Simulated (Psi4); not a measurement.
# CH2NSn (SMILES N#[C][SnH2]): UMP2/def2-SVPD (core potential), part 2 of 2

Psi4 1.11. The steps go on from the part before.

## Step 3: The distorted shape

job.inp reads:

```
memory 1.6 GB

molecule m {
  0 2
  N      2.51574704    -2.73598706     3.31631439
  C      1.89629481    -1.44303644     1.67300855
  Sn     0.95823476     0.79175367    -1.50607771
  H     -3.11521352     0.07218754    -2.23743573
  H      1.59960781     3.84044883    -0.64870896
  units bohr
  symmetry c1
}

set globals {
  basis def2-SVPD
  reference uhf
  puream true
  e_convergence 1e-09
  d_convergence 1e-08
  scf_type pk
  num_frozen_docc 6
  mp2_type conv
  maxiter 100
}

E = energy('mp2')
print_variables()
```

The run is started by

```console
psi4 -n 1 job.inp job.out
```

job.out:

```text
Psi4 1.11 release

   => Loading Basis Set <=

    Name: DEF2-SVPD
    Role: ORBITAL
    Keyword: BASIS

    !!!  WARNING: ECP capability is in beta. Please check occupations closely.  !!!

         ---------------------------------------------------------
                                   SCF
                              UHF Reference
                        1 Threads,   1525 MiB Core
         ---------------------------------------------------------

  ==> Geometry <==

    Molecular point group: c1
    Full point group: C1

    Geometry (in Bohr), charge = 0, multiplicity = 2:

       Center              X                  Y                   Z               Mass
    ------------   -----------------  -----------------  -----------------  -----------------
         N            1.357352979681    -3.028356745335     4.107115712682    14.003074004430
         C            0.737900749681    -1.735406125335     2.463809872682    12.000000000000
         SN          -0.200159300319     0.499383984665    -0.715276387318   119.902201630000
         H           -4.273607580319    -0.220182145335    -1.446634407318     1.007825032230
         H            0.441213749681     3.548079144665     0.142092362682     1.007825032230

  Running in c1 symmetry.

  Rotational constants: A =      2.31589  B =      0.09787  C =      0.09558 [cm^-1]
  Rotational constants: A =  69428.59477  B =   2934.03061  C =   2865.43101 [MHz]
  Nuclear repulsion =   93.121091576664099

  Charge       = 0
  Multiplicity = 2
  Electrons    = 37
  Nalpha       = 19
  Nbeta        = 18

  ==> Algorithm <==

  SCF Algorithm Type is PK.
  DIIS enabled.
  MOM disabled.
  Fractional occupation disabled.
  Guess Type is SAD.
  Energy threshold   = 1.00e-09
  Density threshold  = 1.00e-08
  Integral threshold = 1.00e-12

  ==> Primary Basis <==

  Basis Set: DEF2-SVPD
    Blend: DEF2-SVPD
    Number of shells: 36
    Number of basis functions: 88
    Number of Cartesian functions: 95
    Spherical Harmonics?: true
    Max angular momentum: 2

  Core potential: DEF2-SVPD
    Number of shells: 4
    Number of ECP primitives: 18
    Number of ECP core electrons: 28
    Max angular momentum: 3

  ==> Integral Setup <==

  Using in-core PK algorithm.
   Calculation information:
      Number of atoms:                   5
      Number of AO shells:              36
      Number of primitives:             65
      Number of atomic orbitals:        95
      Number of basis functions:        88

      Integral cutoff                 1.00e-12
      Number of threads:                 1

  Performing in-core PK
  Using 15338972 doubles for integral storage.
  We computed 214291 shell quartets total.
  Whereas there are 222111 unique shell quartets.

  ==> DiskJK: Disk-Based J/K Matrices <==

    J tasked:                  Yes
    K tasked:                  Yes
    wK tasked:                  No
    Memory [MiB]:             1144
    Schwarz Cutoff:          1E-12

  Minimum eigenvalue in the overlap matrix is 3.6905303550E-04.
  Reciprocal condition number of the overlap matrix is 6.1367454600E-05.
    Using symmetric orthogonalization.

  ==> Pre-Iterations <==

  SCF Guess: Superposition of Atomic Densities via on-the-fly atomic UHF (no occupation information).

   -------------------------
    Irrep   Nso     Nmo
   -------------------------
     A         88      88
   -------------------------
    Total      88      88
   -------------------------

  ==> Iterations <==

                        Total Energy        Delta E     RMS |[F,P]|

   @UHF iter SAD:  -304.60179966840582   -3.04602e+02   0.00000e+00
   @UHF iter   1:  -306.60688271199768   -2.00508e+00   3.43170e-03 ADIIS/DIIS
   @UHF iter   2:  -306.66340274170295   -5.65200e-02   1.21163e-03 ADIIS/DIIS
   @UHF iter   3:  -306.66894627631939   -5.54353e-03   2.56770e-04 ADIIS/DIIS
   @UHF iter   4:  -306.67005832432784   -1.11205e-03   1.15372e-04 ADIIS/DIIS
   @UHF iter   5:  -306.67035340610107   -2.95082e-04   9.49431e-05 DIIS
   @UHF iter   6:  -306.67054147180954   -1.88066e-04   7.80463e-05 DIIS
   @UHF iter   7:  -306.67081662281419   -2.75151e-04   6.84115e-05 DIIS
   @UHF iter   8:  -306.67129598457961   -4.79362e-04   5.02202e-05 DIIS
   @UHF iter   9:  -306.67163996892799   -3.43984e-04   2.49734e-05 DIIS
   @UHF iter  10:  -306.67166249756144   -2.25286e-05   1.67326e-05 DIIS
   @UHF iter  11:  -306.67169000021374   -2.75027e-05   6.97696e-06 DIIS
   @UHF iter  12:  -306.67169114150522   -1.14129e-06   4.72146e-06 DIIS
   @UHF iter  13:  -306.67169223607834   -1.09457e-06   3.50868e-06 DIIS
   @UHF iter  14:  -306.67169276029267   -5.24214e-07   3.01317e-06 DIIS
   @UHF iter  15:  -306.67169336244956   -6.02157e-07   2.69021e-06 DIIS
   @UHF iter  16:  -306.67169449907010   -1.13662e-06   1.72997e-06 DIIS
   @UHF iter  17:  -306.67169501081531   -5.11745e-07   1.18045e-06 DIIS
   @UHF iter  18:  -306.67169513581746   -1.25002e-07   8.73177e-07 DIIS
   @UHF iter  19:  -306.67169518846868   -5.26512e-08   6.26282e-07 DIIS
   @UHF iter  20:  -306.67169521814134   -2.96727e-08   3.87697e-07 DIIS
   @UHF iter  21:  -306.67169522803874   -9.89741e-09   2.20711e-07 DIIS
   @UHF iter  22:  -306.67169523114643   -3.10769e-09   7.34536e-08 DIIS
   @UHF iter  23:  -306.67169523140041   -2.53976e-10   2.61706e-08 DIIS
   @UHF iter  24:  -306.67169523142002   -1.96110e-11   1.15465e-08 DIIS
   @UHF iter  25:  -306.67169523142331   -3.29692e-12   4.95479e-09 DIIS
  Energy and wave function converged.

  ==> Post-Iterations <==

   @Spin Contamination Metric:   9.637175635E-02
   @S^2 Expected:                7.500000000E-01
   @S^2 Observed:                8.463717564E-01
   @S   Expected:                5.000000000E-01
   @S   Observed:                5.000000000E-01
[... 40 lines left out ...]
    Final Occupation by Irrep:
[... 6 lines left out ...]
  @UHF Final Energy:  -306.67169523142331
[... 3 lines left out ...]
    Nuclear Repulsion Energy =             93.1210915766640994
    One-Electron Energy =                -686.4494085152125535
    Two-Electron Energy =                 286.6566217071251685
    Total Energy =                       -306.6716952314233140
[... 23 lines left out ...]
 Dipole X            :         -5.7717205            5.6929769           -0.0787436
 Dipole Y            :         18.3123271          -17.2965893            1.0157378
 Dipole Z            :        -27.7948653           26.4920467           -1.3028186
[... 20 lines left out ...]
 OEINTS: Overlap, kinetic, potential, dipole, and quadrupole integrals
[... 12 lines left out ...]
  CCL_ENERGY                    => (empty)
[... 21 lines left out ...]
  DIE_IF_NOT_CONVERGED          => (empty)
[... 16 lines left out ...]
  E_CONVERGENCE                 => 1e-09           !
[... 14 lines left out ...]
  LS_THC_WEIGHTS_TOLERANCE      => (empty)
[... 1 line left out ...]
  MAX_MOGRAD_CONVERGENCE        => (empty)
[... 1 line left out ...]
  MBIS_D_CONVERGENCE            => (empty)
[... 29 lines left out ...]
  PCG_BETA_TYPE                 => (empty)
  PCG_CONVERGENCE               => (empty)
  PCG_MAXITER                   => (empty)
  PCM                           => (empty)
  PE                            => (empty)
  PRINT                         => (empty)
  PRINT_NOONS                   => (empty)
  PROPERTIES                    => (empty)
  PROPERTIES_ORIGIN             => (empty)
  PUREAM                        => TRUE            !
  QC_MODULE                     => (empty)
  RAS1                          => (empty)
  RAS2                          => (empty)
  RAS3                          => (empty)
  RAS4                          => (empty)
  RELATIVISTIC                  => (empty)
  RELAXED                       => (empty)
  REMP_A                        => (empty)
  RESTRICTED_DOCC               => (empty)
  RESTRICTED_UOCC               => (empty)
  RMS_MOGRAD_CONVERGENCE        => (empty)
  R_CONVERGENCE                 => (empty)
  SCF_TYPE                      => PK              !
  SCREENING                     => (empty)
  SCS_TYPE                      => (empty)
  SOCC                          => (empty)
  SOS_TYPE                      => (empty)
  SPIN_SCALE_TYPE               => NONE            !
  SS_SCALE                      => (empty)
  SYMMETRIZE                    => (empty)
  TPDM_ABCD_TYPE                => (empty)
  WFN                           => (empty)
  WFN_TYPE                      => OMP2            !
  WRITER_FILE_LABEL             => (empty)
  ZORA_BASIS_TOLERANCE          => (empty)
  ZORA_NR_DEBUG                 => (empty)
  ZORA_PRUNING_SCHEME           => (empty)
  ZORA_RADIAL_POINTS            => (empty)
  ZORA_SPHERICAL_POINTS         => (empty)

 ==============================================================================
 ==============================================================================
 ==============================================================================

                             MP2

 ==============================================================================
 ==============================================================================
 ==============================================================================

	MO spaces per irreps...

	IRREP   FC   AOCC  BOCC  AVIR    BVIR  FV
	==========================================
	   A     6    13    12    69     70     0
	==========================================

	Computing MP2 energy using SCF MOs (Canonical MP2)...
	==============================================================================
	Nuclear Repulsion Energy (a.u.)    :    93.12109157666410
	SCF Energy (a.u.)                  :  -306.67169523142331
	REF Energy (a.u.)                  :  -306.67169523142331
	Alpha-Alpha Contribution (a.u.)    :    -0.05076703893167
	Alpha-Beta Contribution (a.u.)     :    -0.29067727272791
	Beta-Beta Contribution (a.u.)      :    -0.04788648307890
	Scaled_SS Correlation Energy (a.u.):    -0.03288450733686
	Scaled_OS Correlation Energy (a.u.):    -0.34881272727349
	SCS-MP2 Total Energy (a.u.)        :  -307.05339246603364
	SOS-MP2 Total Energy (a.u.)        :  -307.02050795869678
	SCSN-MP2 Total Energy (a.u.)       :  -306.84532543016195
	SCS-MP2-VDW Total Energy (a.u.)    :  -307.09308890152028
	SOS-PI-MP2 Total Energy (a.u.)     :  -307.07864341324239
	MP2 Correlation Energy (a.u.)      :    -0.38933079473848
	MP2 Total Energy (a.u.)            :  -307.06102602616181
	==============================================================================

	total time  =          3 seconds =       0.05 minutes

  Variable Map:
  ----------------------------------------------------------------------------
  "CURRENT CORRELATION ENERGY"           =>      -0.389330794738
  "CURRENT ENERGY"                       =>    -307.061026026162
  "CURRENT REFERENCE ENERGY"             =>    -306.671695231423
  "DD SOLVATION ENERGY"                  =>       0.000000000000
  "HF KINETIC ENERGY"                    =>     175.509846205647
  "HF POTENTIAL ENERGY"                  =>    -482.181541437071
  "HF TOTAL ENERGY"                      =>    -306.671695231423
  "HF VIRIAL RATIO"                      =>       2.747319035720
  "MP2 CORRELATION ENERGY"               =>      -0.389330794738
  "MP2 DOUBLES ENERGY"                   =>      -0.389330794738
  "MP2 OPPOSITE-SPIN CORRELATION ENERGY" =>      -0.290677272728
  "MP2 SAME-SPIN CORRELATION ENERGY"     =>      -0.098653522011
  "MP2 SINGLES ENERGY"                   =>       0.000000000000
  "MP2 TOTAL ENERGY"                     =>    -307.061026026162
  "NUCLEAR REPULSION ENERGY"             =>      93.121091576664
  "ONE-ELECTRON ENERGY"                  =>    -686.449408515213
  "PCM POLARIZATION ENERGY"              =>       0.000000000000
  "PE ENERGY"                            =>       0.000000000000
  "SCF ITERATION ENERGY"                 =>    -306.671695231423
  "SCF ITERATIONS"                       =>      25.000000000000
  "SCF TOTAL ENERGY"                     =>    -306.671695231423
  "SCS(N)-MP2 CORRELATION ENERGY"        =>      -0.173630198739
  "SCS(N)-MP2 TOTAL ENERGY"              =>    -306.845325430162
  "SCS-MP2 CORRELATION ENERGY"           =>      -0.381697234610
  "SCS-MP2 TOTAL ENERGY"                 =>    -307.053392466034
  "SCS-MP2-VDW CORRELATION ENERGY"       =>      -0.421393670097
  "SCS-MP2-VDW TOTAL ENERGY"             =>    -307.093088901520
  "SOS-MP2 CORRELATION ENERGY"           =>      -0.348812727273
  "SOS-MP2 TOTAL ENERGY"                 =>    -307.020507958697
  "SOS-PI-MP2 CORRELATION ENERGY"        =>      -0.406948181819
  "SOS-PI-MP2 TOTAL ENERGY"              =>    -307.078643413242
  "TWO-ELECTRON ENERGY"                  =>     286.656621707125

  Array Variable Map:
  ----------------------------------------------------------------------------
  "CURRENT DIPOLE"                       =>      -0.078743623636 ... -1.302818602534 1 by 3
  "SCF DIPOLE"                           =>      -0.078743623636 ... -1.302818602534 1 by 3
  "SCF TOTAL ENERGIES"                   =>    -304.601799668406 ... -306.671695231423 1 by 26

    Psi4 run time: 0:00:06.93
```

It took 8.4 s on 1 thread of AMD EPYC 7R43 (Zen 3), shared host; peak memory 0.44 GiB.

## Step 4: Results

What follows sums up all 2 parts.

At UMP2/def2-SVPD (core potential), 6 core orbitals frozen:

| quantity | value |
| --- | --- |
| first shape: total energy | -307.10004 Eh |
| first shape: HOMO energy (Hartree–Fock orbitals) (highest over α and β) | -9.66 eV |
| first shape: LUMO energy (Hartree–Fock orbitals) (lowest over α and β) | -0.44 eV |
| first shape: correlation energy (6 core orbitals frozen) | -390.8 mEh |
| first shape: ⟨S²⟩ of the reference determinant | 0.772 |
| distorted shape: total energy | -307.06103 Eh |
| distorted shape: HOMO energy (Hartree–Fock orbitals) (highest over α and β) | -9.85 eV |
| distorted shape: LUMO energy (Hartree–Fock orbitals) (lowest over α and β) | -0.76 eV |
| distorted shape: correlation energy (6 core orbitals frozen) | -389.3 mEh |
| distorted shape: ⟨S²⟩ of the reference determinant | 0.846 |
| energy change with the Sn3–H4 bond stretched from 1.710 to 2.223 Å | 1.062 eV |

What this shows: With the Sn3–H4 bond stretched from 1.710 to 2.223 Å the energy rises by 1.06 eV (102 kJ/mol). The first shape isn't relaxed at this level, so the change isn't measured from a minimum.
